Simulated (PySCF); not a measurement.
# CH4ClFOSi2 (SMILES F[Si]1(Cl)CO[SiH2]1): levels of theory compared

Wanted: a comparison of 4 runs (B3LYP/6-31G*, CAM-B3LYP/6-31G*, M06-L/6-31G*, r2SCAN/6-31G*) of CH4ClFOSi2. Input form: a Python script.

The calculation is run with PySCF 2.14.0.

9 further runs of the same task are left out: 4 that didn't finish, 5 set aside as unsound or not needed.

## 1. Starting point

CH4ClFOSi2 has 10 atoms, charge 0, and is taken as a singlet. As SMILES, `F[Si]1(Cl)CO[SiH2]1`. The F1–Si2 distance was set to 3.506 Å, away from the relaxed value. At this shape a bond of the SMILES string is far longer than usual.

Bond lengths: Si2–Cl3 2.044 Å, Si2–C4 1.904 Å, C4–O5 1.445 Å, Si2–Si6 2.322 Å, O5–Si6 1.675 Å, C4–H7 1.095 Å, C4–H8 1.093 Å, Si6–H9 1.487 Å, Si6–H10 1.486 Å. Some angles: Cl3–Si2–C4 114.7°, Cl3–Si2–Si6 120.7°, C4–Si2–Si6 73.9°, Si2–C4–O5 98.2°, C4–O5–Si6 110.3°, Si2–Si6–O5 77.4°, Si2–C4–H7 114.2°, Si2–C4–H8 115.5°, O5–C4–H7 110.1°, O5–C4–H8 109.7°.

## 2. The energy at B3LYP/6-31G(d) (spherical functions) (run 1)

job.py

```python
from pyscf import gto, dft

molecule = gto.Mole()
molecule.atom = '''
F   -1.482583  -2.877602   2.867000
Si   0.350000  -0.911700   0.616200
Cl   2.171000  -1.815200   0.402300
C   -0.537900  -0.516200  -1.021200
O   -0.487400   0.925300  -0.939200
Si   0.156800   1.400700   0.532300
H   -1.578100  -0.854400  -1.061300
H   -0.026400  -0.852000  -1.926700
H   -0.831200   2.105800   1.391800
H    1.349300   2.271700   0.369100
'''
molecule.charge = 0
molecule.spin = 0
molecule.max_memory = 1860
molecule.basis = '6-31g*'
molecule.verbose = 4
molecule.build()

ks = dft.RKS(molecule, xc='b3lyp')
ks.conv_tol = 1e-10
ks.grids.level = 5
ks.kernel()
if not ks.converged:
    ks = ks.newton().run(ks.mo_coeff, ks.mo_occ)

etot = ks.e_tot
print('E = %.10f Eh' % etot)
```

Launch:

```console
$ OMP_NUM_THREADS=1 python job.py
```

What it wrote:

```text
PySCF version 2.14.0

[... 67 lines left out ...]
WARN: HOMO -0.126850597576112 == LUMO -0.126072154587613
[... 36 lines left out ...]
converged SCF energy = -1254.63607295959
E = -1254.6360729596 Eh
```

Wall time 59 s (1 thread of Arm Neoverse V2, shared host); peak memory 0.57 GiB.

## 3. The energy at CAM-B3LYP/6-31G(d) (spherical functions) (run 2)

input.py

```python
from pyscf import gto, dft

molecule = gto.Mole()
molecule.atom = '''
F   -1.482583  -2.877602   2.867000
Si   0.350000  -0.911700   0.616200
Cl   2.171000  -1.815200   0.402300
C   -0.537900  -0.516200  -1.021200
O   -0.487400   0.925300  -0.939200
Si   0.156800   1.400700   0.532300
H   -1.578100  -0.854400  -1.061300
H   -0.026400  -0.852000  -1.926700
H   -0.831200   2.105800   1.391800
H    1.349300   2.271700   0.369100
'''
molecule.basis = '6-31g*'
molecule.verbose = 3
molecule.max_memory = 1860
molecule.build()

mf = dft.RKS(molecule)
mf.xc = 'cam-b3lyp'
mf.grids.level = 5
mf.conv_tol = 1e-10
mf.kernel()
if not mf.converged:
    mf = mf.newton().run(mf.mo_coeff, mf.mo_occ)

e_final = mf.e_tot
print('Final energy', e_final)
```

Launch:

```console
$ OMP_NUM_THREADS=1 python input.py
```

What it wrote:

```text
converged SCF energy = -1254.51462573912
Final energy -1254.5146257391202
```

It took 99 s on 1 thread of Arm Neoverse V2, shared host; peak memory 0.57 GiB.

Run 3 isn't shown in full; the table further down has it.

## 4. The energy at r2SCAN/6-31G(d) (spherical functions) (run 4)

input.py

```python
from pyscf import gto, dft

system = gto.M(
    atom=[
    ('F', (-1.482583, -2.877602, 2.867000)),
    ('Si', (0.350000, -0.911700, 0.616200)),
    ('Cl', (2.171000, -1.815200, 0.402300)),
    ('C', (-0.537900, -0.516200, -1.021200)),
    ('O', (-0.487400, 0.925300, -0.939200)),
    ('Si', (0.156800, 1.400700, 0.532300)),
    ('H', (-1.578100, -0.854400, -1.061300)),
    ('H', (-0.026400, -0.852000, -1.926700)),
    ('H', (-0.831200, 2.105800, 1.391800)),
    ('H', (1.349300, 2.271700, 0.369100)),
],
    verbose=3,
    spin=0,
    basis='6-31g*',
    max_memory=1860,
)

mf = dft.RKS(system, xc='r2scan')
mf.conv_tol = 1e-10
mf.grids.level = 5
mf.kernel()
if not mf.converged:
    mf = mf.newton().run(mf.mo_coeff, mf.mo_occ)

energy = mf.e_tot
print('Final energy', energy)
```

Launch:

```console
$ OMP_NUM_THREADS=1 python input.py
```

What it wrote:

```text
converged SCF energy = -1254.41081667003
Final energy -1254.4108166700287
```

Run time: 2.1 min. Hardware: 1 thread of Arm Neoverse V2, shared host; peak memory 0.57 GiB.

## 5. All runs side by side

| run | level | energy (Eh) | dipole moment (D) | HOMO energy (eV) | LUMO energy (eV) | wall time |
| --- | --- | --- | --- | --- | --- | --- |
| 1 | B3LYP/6-31G* (spherical functions) | -1254.636073 | 7.12 | -6.53 | -4.72 | 59 s |
| 2 | CAM-B3LYP/6-31G* (spherical functions) | -1254.514626 | 7.60 | -7.71 | -3.73 | 99 s |
| 3 | M06-L/6-31G* (spherical functions) | -1254.565561 | 6.90 | -5.45 | -5.13 | 2.4 min |
| 4 | r2SCAN/6-31G* (spherical functions) | -1254.410817 | 6.98 | -5.37 | -5.18 | 2.1 min |

## 6. Outcome

| quantity | value |
| --- | --- |
| run 4: total energy | -1254.41082 Eh |
| run 4: dipole moment | 6.98 D |
| run 4: HOMO energy | -5.37 eV |
| run 4: LUMO energy | -5.18 eV |
| run 4: HOMO–LUMO gap | 0.19 eV |

**Reading.** The dipole moment (its size) runs from 6.90 D (M06-L/6-31G*) to 7.60 D (CAM-B3LYP/6-31G*). The HOMO–LUMO gap runs from 0.19 eV (r2SCAN/6-31G*) to 3.98 eV (CAM-B3LYP/6-31G*). Totals of different functionals can't be ranked against each other. In runs 1, 2, 3, 4 a closed-shell determinant meets a far-stretched bond, which it describes badly. All runs together took 7.1 min, the longest 2.4 min.
